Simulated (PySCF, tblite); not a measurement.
# C8H11O2P: geometry, infrared bands and NMR shifts

Aim: predict the infrared bands and NMR shifts of C8H11O2P (`CC(=O)CP(C)c1ccoc1`).

Programs: tblite 0.8.0 and PySCF 2.14.0, with density-fitted response routines of our own. Each step states its level of theory. These are calculated values for one molecule in the gas phase, unless marked as measured. Atoms count from 0, in the outputs and in this text.

**1. Starting geometry**

22 atoms, charge 0, multiplicity 1; geometry from: force field or distance geometry start.

Bonds of the start (Å): C0–C1 1.51, C1–O2 1.22, C1–C3 1.52, C3–P4 1.86, P4–C5 1.84, P4–C6 1.82, C6–C7 1.42, C7–C8 1.38, C8–O9 1.36, O9–C10 1.36, C10–C6 1.38, C0–H11 1.09, C0–H12 1.08, C0–H13 1.10, C3–H14 1.09, C3–H15 1.10, C5–H16 1.09, C5–H17 1.09, C5–H18 1.10, C7–H19 1.08, C8–H20 1.07, C10–H21 1.08.

**2. Optimising the geometry with GFN2-xTB**

Job settings and geometry (Å):

```
{"job": {"kind": "relax", "xc": "GFN2-xTB", "basis": "xTB"}, "charge": 0, "multiplicity": 1}
C     -3.409200    -0.873200     0.396600
C     -2.580400     0.172400    -0.306900
O     -3.002300     1.293600    -0.522500
C     -1.155400    -0.214200    -0.666800
P      0.119000    -0.077400     0.687500
C      0.140600     1.748300     0.873700
C      1.650700    -0.383200    -0.244400
C      2.873500     0.324200    -0.129500
C      3.742400    -0.294900    -1.006900
O      3.127200    -1.336800    -1.626500
C      1.858400    -1.396800    -1.150400
H     -2.994300    -1.104700     1.377600
H     -3.473200    -1.772000    -0.205800
H     -4.428400    -0.487400     0.532800
H     -0.862900     0.401900    -1.515400
H     -1.183800    -1.254200    -1.009900
H      0.299600     2.263600    -0.075700
H     -0.801900     2.093300     1.299800
H      0.942300     2.056800     1.566800
H      3.107500     1.167700     0.501500
H      4.765200    -0.112300    -1.278600
H      1.255000    -2.195200    -1.544100
```

On the command line:

```sh
> OMP_NUM_THREADS=1 python probes_run.py task.json out
```

One launch serves the whole session: the jobs run in the order shown.

Output:

```text
step      E/eV     max force
  0    -907.67064    1.252
  1    -907.73866    1.049
  2    -907.76391    0.468
  3    -907.77533    0.374
  4    -907.78190    0.201
  5    -907.78707    0.162
  6    -907.79232    0.163
  7    -907.79768    0.195
  8    -907.80424    0.214
  9    -907.81101    0.213
 10    -907.81660    0.190
 11    -907.82061    0.151
 12    -907.82396    0.148
 13    -907.82715    0.145
 14    -907.82998    0.149
 15    -907.83221    0.135
 16    -907.83387    0.140
 17    -907.83516    0.092
 18    -907.83623    0.075
 19    -907.83713    0.067
 20    -907.83788    0.062
 21    -907.83858    0.065
 22    -907.83935    0.080
 23    -907.84027    0.084
 24    -907.84139    0.074
 25    -907.84254    0.069
 26    -907.84350    0.056
 27    -907.84417    0.057
 28    -907.84466    0.049
 29    -907.84508    0.052
 30    -907.84545    0.047
 31    -907.84582    0.041
 32    -907.84622    0.042
 33    -907.84668    0.052
 34    -907.84716    0.061
 35    -907.84763    0.059
 36    -907.84810    0.046
 37    -907.84866    0.058
 38    -907.84937    0.062
 39    -907.85020    0.086
 40    -907.85110    0.089
 41    -907.85198    0.072
 42    -907.85277    0.071
 43    -907.85340    0.051
 44    -907.85388    0.044
 45    -907.85425    0.045
 46    -907.85456    0.043
 47    -907.85487    0.041
 48    -907.85525    0.047
 49    -907.85564    0.052
 50    -907.85597    0.044
 51    -907.85624    0.034
 52    -907.85651    0.044
 53    -907.85685    0.054
 54    -907.85724    0.054
 55    -907.85755    0.052
 56    -907.85783    0.037
 57    -907.85804    0.027
 58    -907.85825    0.032
 59    -907.85840    0.032
 60    -907.85849    0.017
 61    -907.85853    0.014
 62    -907.85857    0.013
 63    -907.85861    0.019
 64    -907.85864    0.016
 65    -907.85866    0.008
```

Step by step: (not every step is listed)

```
step  energy from step 0 (eV)  largest force (eV/Å)
   0                   0.0000                1.2519
   1                  -0.0680                1.0494
   2                  -0.0933                0.4678
   3                  -0.1047                0.3736
   4                  -0.1113                0.2006
   5                  -0.1164                0.1622
   6                  -0.1217                0.1626
   7                  -0.1270                0.1949
   8                  -0.1336                0.2142
  13                  -0.1565                0.1454
  18                  -0.1656                0.0751
  23                  -0.1696                0.0837
  28                  -0.1740                0.0486
  33                  -0.1760                0.0521
  38                  -0.1787                0.0622
  43                  -0.1828                0.0513
  48                  -0.1846                0.0467
  53                  -0.1862                0.0539
  58                  -0.1876                0.0322
  60                  -0.1878                0.0171
  61                  -0.1879                0.0140
  62                  -0.1879                0.0126
  63                  -0.1880                0.0193
  64                  -0.1880                0.0159
  65                  -0.1880                0.0078
```

Distances of close pairs at the start and the end, largest changes first:

```csv
bond,before (Å),after (Å),change (Å)
C7–C8,1.381,1.358,-0.024
C1–C3,1.520,1.500,-0.019
C3–P4,1.865,1.883,+0.019
C8–O9,1.359,1.343,-0.016
O9–C10,1.357,1.341,-0.016
C5–H18,1.104,1.089,-0.015
P4–C5,1.835,1.847,+0.012
C0–H13,1.098,1.087,-0.012
```

The final coordinates are the input of the step that follows.

**3. Harmonic vibrations with GFN2-xTB**

Job settings and geometry (Å):

```
{"job": {"kind": "ir", "xc": "GFN2-xTB", "basis": "xTB"}, "charge": 0, "multiplicity": 1}
C     -3.257634    -0.821549     0.464306
C     -2.520745     0.215483    -0.340409
O     -2.962389     1.316433    -0.562328
C     -1.159374    -0.212962    -0.802918
P      0.007804    -0.136219     0.673216
C      0.089841     1.701572     0.841560
C      1.548953    -0.395397    -0.253085
C      2.773589     0.319898    -0.114445
C      3.660843    -0.289571    -0.941854
O      3.089706    -1.329358    -1.571299
C      1.820199    -1.396219    -1.144635
H     -2.613240    -1.172390     1.269531
H     -3.501391    -1.671809    -0.169267
H     -4.173093    -0.403437     0.873906
H     -0.788480     0.447292    -1.589907
H     -1.169773    -1.248136    -1.145277
H      0.438455     2.164518    -0.080417
H     -0.906195     2.071553     1.079536
H      0.758591     1.957701     1.661351
H      2.955803     1.167574     0.513337
H      4.689297    -0.084406    -1.164256
H      1.208821    -2.181187    -1.543794
```

Output:

```text
mode    cm-1     km/mol
  1      10.7      0.62
  2      28.5      3.76
  3      65.7      6.46
  4      81.8      0.53
  5     113.7      0.10
  6     149.8      0.26
  7     153.6      0.98
  8     189.8      0.55
  9     236.8      0.70
 10     275.9      0.55
 11     317.5      1.27
 12     390.8      1.65
 13     463.8      6.38
 14     501.2     27.31
 15     545.0      1.71
 16     598.2      4.65
 17     613.6      1.05
 18     695.8     24.46
 19     741.7     37.94
 20     751.0      5.33
 21     777.9     11.13
 22     809.3      3.61
 23     829.7      3.15
 24     852.5     13.96
 25     858.1      3.60
 26     878.7     27.89
 27     906.0     40.68
 28     927.3      0.43
 29     971.8     20.49
 30     989.9     15.57
 31    1040.9     54.85
 32    1072.0     12.62
 33    1089.4      9.02
 34    1145.8     56.89
 35    1158.6      0.53
 36    1192.1    241.99
 37    1201.8     40.69
 38    1210.7     18.40
 39    1316.6      1.07
 40    1345.2      1.39
 41    1364.8     43.01
 42    1409.0      3.67
 43    1433.5      5.32
 44    1445.9      9.26
 45    1450.5      1.20
 46    1457.4      9.53
 47    1458.1     98.50
 48    1549.5      2.99
 49    1758.4    373.63
 50    2962.0      6.87
 51    2979.8      9.37
 52    2995.6      4.66
 53    3009.6     10.95
 54    3011.9      7.36
 55    3016.5      5.20
 56    3027.5      7.54
 57    3057.6     13.66
 58    3167.4      7.78
 59    3167.9      2.95
 60    3188.5     11.34
```

Which atoms move in the most intense modes:

```csv
cm⁻¹,km/mol,atoms
906,40.7,"C3 18 %, H16 17 %, H18 16 %, H15 11 %"
1041,54.9,"H19 39 %, H21 25 %, C8 14 %, O9 12 %"
1146,56.9,"H14 47 %, C3 21 %, H15 17 %"
1192,242.0,"C1 59 %, H13 11 %, H14 11 %"
1202,40.7,"C6 25 %, C8 23 %, O9 22 %"
1365,43.0,"H11 31 %, H12 29 %, C0 20 %, H13 20 %"
1458,98.5,"C8 28 %, C10 24 %, C6 21 %, C7 13 %"
1758,373.6,"C1 62 %, O2 36 %"
```

**4. NMR shieldings: PBE0/pcSseg-1**

The job, as its differences from that of step 3:

```diff
@@ -1,2 +1,2 @@
-{"job": {"kind": "ir", "xc": "GFN2-xTB", "basis": "xTB"}, "charge": 0, "multiplicity": 1}
+{"job": {"kind": "nmr", "xc": "PBE0", "basis": "pcSseg-1"}, "charge": 0, "multiplicity": 1}
 C     -3.257634    -0.821549     0.464306
```

Method: GIAO PBE0/pcSseg-1 NMR shielding, non-relativistic, gas phase.

Output:

```text
coarse grid: 19304 points
cycle   1  E = -802.2672343951  dE =  1.898e+00  |g| = 8.950e-01  |ddm| = 4.431e+00
cycle   2  E = -801.8823948448  dE =  3.848e-01  |g| = 1.669e+00  |ddm| = 2.609e+00
cycle   3  E = -802.4205776101  dE = -5.382e-01  |g| = 2.353e-01  |ddm| = 2.058e+00
cycle   4  E = -802.4319458906  dE = -1.137e-02  |g| = 7.427e-02  |ddm| = 2.348e-01
cycle   5  E = -802.4330135997  dE = -1.068e-03  |g| = 2.215e-02  |ddm| = 7.178e-02
cycle   6  E = -802.4331152681  dE = -1.017e-04  |g| = 6.441e-03  |ddm| = 2.251e-02
cycle   7  E = -802.4331235502  dE = -8.282e-06  |g| = 2.433e-03  |ddm| = 7.652e-03
final grid: 183104 points
cycle   8  E = -802.5205075310  dE = -3.122e-05  |g| = 1.567e-02  |ddm| = 4.421e-02
cycle   9  E = -802.5204093822  dE =  9.815e-05  |g| = 2.772e-02  |ddm| = 3.084e-02
cycle  10  E = -802.5205545008  dE = -1.451e-04  |g| = 3.603e-03  |ddm| = 2.197e-02
cycle  11  E = -802.5205571899  dE = -2.689e-06  |g| = 3.276e-04  |ddm| = 3.211e-03
cycle  12  E = -802.5205572057  dE = -1.585e-08  |g| = 1.893e-04  |ddm| = 4.150e-04
cycle  13  E = -802.5205572128  dE = -7.055e-09  |g| = 3.389e-05  |ddm| = 1.681e-04
cycle  14  E = -802.5205572130  dE = -2.071e-10  |g| = 1.412e-05  |ddm| = 5.219e-05
converged SCF energy = -802.5205572130

GIAO shielding tensors (ppm)
atom      isotropic    diamagn.    paramagn.     s11        s22        s33       span
  0 C      155.029     253.394     -98.365    133.556    139.920    191.611     58.055
  1 C      -22.066     250.619    -272.686   -105.512    -63.624    102.937    208.449
  2 O     -351.173     398.710    -749.882   -943.973   -424.101    314.556   1258.530
  3 C      132.788     259.121    -126.334     98.967    131.741    167.656     68.688
  4 P      372.892     968.774    -595.882    326.203    383.505    408.968     82.764
  5 C      172.307     256.575     -84.268    163.957    165.757    187.208     23.250
  6 C       54.375     263.360    -208.985    -20.873     32.751    151.247    172.120
  7 C       69.650     250.092    -180.443    -21.853     71.891    158.911    180.764
  8 C       38.756     255.972    -217.216    -39.051     47.145    108.175    147.227
  9 O       25.655     399.525    -373.870   -120.538    -57.935    255.440    375.978
 10 C       39.419     257.139    -217.720    -39.690     51.354    106.594    146.284
 11 H       28.674      31.279      -2.605     24.755     29.855     31.414      6.660
 12 H       29.509      28.596       0.912     25.779     29.004     33.744      7.965
 13 H       29.846      27.665       2.181     26.532     27.586     35.422      8.889
 14 H       29.203      35.434      -6.231     26.030     29.349     32.230      6.199
 15 H       28.542      35.869      -7.328     24.379     29.201     32.045      7.667
 16 H       30.409      33.892      -3.484     26.765     28.503     35.958      9.193
 17 H       30.320      32.755      -2.436     24.621     29.532     36.806     12.186
 18 H       30.213      32.392      -2.178     25.650     27.403     37.587     11.938
 19 H       25.134      32.347      -7.213     21.982     24.328     29.092      7.110
 20 H       24.166      29.257      -5.091     21.130     24.887     26.480      5.350
 21 H       24.312      34.076      -9.764     20.328     23.927     28.680      8.352
```

Run time: 69 s. Hardware: 1 thread of Arm Neoverse V1, shared host; peak memory 1.2 GiB.

Shifts follow as δ = σ(reference) − σ, with reference shieldings (ppm) from runs at the same level and on the same kind of geometry: 1H TMS 31.72, 13C TMS 186.9, 17O H2O 336.1, 31P H3PO4 318.4. The references are single molecules in the gas phase, so shifts against H2O, NH3 or PH3 are not on the usual liquid scales. Atoms listed in one row are averaged.

```csv
atoms,environment,σ (ppm),δ (ppm),δ scaled to CDCl3
C1,ketone carbonyl carbon,-22.1,209.0,202.1
C8,aromatic CH next to the ring oxygen,38.8,148.2,142.7
C10,aromatic CH next to the ring oxygen,39.4,147.5,142.1
C6,substituted aromatic carbon,54.4,132.6,127.5
C7,aromatic CH,69.6,117.3,112.5
C3,"sp3 CH2 bonded to P, α to a carbonyl",132.8,54.1,50.9
C0,methyl carbon α to a carbonyl,155.0,31.9,29.2
C5,methyl carbon bonded to P,172.3,14.6,12.4
H20,hydrogen on an aromatic CH next to the ring oxygen,24.17,7.55,7.22
H21,hydrogen on an aromatic CH next to the ring oxygen,24.31,7.41,7.09
H19,hydrogen on an aromatic CH,25.13,6.58,6.31
"H14, H15","hydrogen on an sp3 CH2 bonded to P, α to a carbonyl",28.87,2.84,2.79
"H11, H12, H13",hydrogen on a methyl carbon α to a carbonyl,29.34,2.37,2.34
"H16, H17, H18",hydrogen on a methyl carbon bonded to P,30.31,1.40,1.43
O2,ketone oxygen,-351.2,687.3,–
O9,aromatic ring oxygen,25.7,310.4,–
P4,phosphorus bonded to 3 C,372.9,-54.5,–
```

The scaled column applies a straight-line fit of computed shieldings to shifts measured in CDCl3 (root-mean-square error 0.16 ppm for H, 1.9 ppm for C).

Charges from the same density, by scheme (e):

```csv
atoms,Mulliken,IAO,Hirshfeld,ESP fit
C0,-0.26,-0.48,-0.13,-0.20
C1,0.15,0.39,0.17,0.74
O2,-0.35,-0.42,-0.24,-0.53
C3,-0.42,-0.48,-0.13,-0.70
P4,0.45,0.53,0.17,-0.19
C5,-0.48,-0.61,-0.16,-0.39
C6,-0.45,-0.27,-0.09,0.33
C7,-0.16,-0.22,-0.09,-0.32
C8,0.18,0.01,0.01,-0.10
O9,-0.35,-0.22,-0.06,-0.09
C10,0.19,0.00,0.00,-0.26
```

Mayer bond orders: C0–C1 0.99, C1–O2 2.02, C1–C3 0.98, C3–P4 0.93, P4–C5 1.00, P4–C6 0.86, C6–C7 1.26, C7–C8 1.61, C8–O9 1.09, O9–C10 1.08, C10–C6 1.59.

Ring of atoms C6, C7, C8, O9, C10: NICS(0) -11.8, NICS(1) -10.4, NICS(1)zz -26.5 ppm.

**5. Summary of results**

```
                                 quantity                                                    value
strongest single infrared mode (GFN2-xTB)                                    1758 cm⁻¹, 374 km/mol
             zero-point energy (GFN2-xTB)                                           106.4 kcal/mol
   13C shifts against TMS (PBE0/pcSseg-1)  209.0, 148.2, 147.5, 132.6, 117.3, 54.1, 31.9, 14.6 ppm
    1H shifts against TMS (PBE0/pcSseg-1)                   7.55, 7.41, 6.58, 2.84, 2.37, 1.40 ppm
   17O shifts against H2O (PBE0/pcSseg-1)                                         687.3, 310.4 ppm
 31P shifts against H3PO4 (PBE0/pcSseg-1)                                                -54.5 ppm
```

What this shows: Over 65 steps the energy fell by 0.188 eV; of the bonded pairs, C7–C8 changed most, 1.381 to 1.358 Å. All 60 modes are real, so the xTB geometry is a minimum. The strongest single mode, at 1758 cm⁻¹, moves mainly C1 and O2. Unscaled tight-binding wavenumbers are off by several per cent, some by more. Its intensities can rank the bands wrongly. C1 (ketone carbonyl carbon) lies farthest downfield among carbon, at 209.0 ppm; the double bond to the heteroatom, with no lone-pair donor beside it, deshields it most. At PBE0/pcSseg-1: Shielding is most anisotropic at O2 (span 1259 ppm, paramagnetic term -750 ppm). NICS(1)zz of -26 ppm above the planar ring from C6 marks a diatropic (aromatic) ring current.
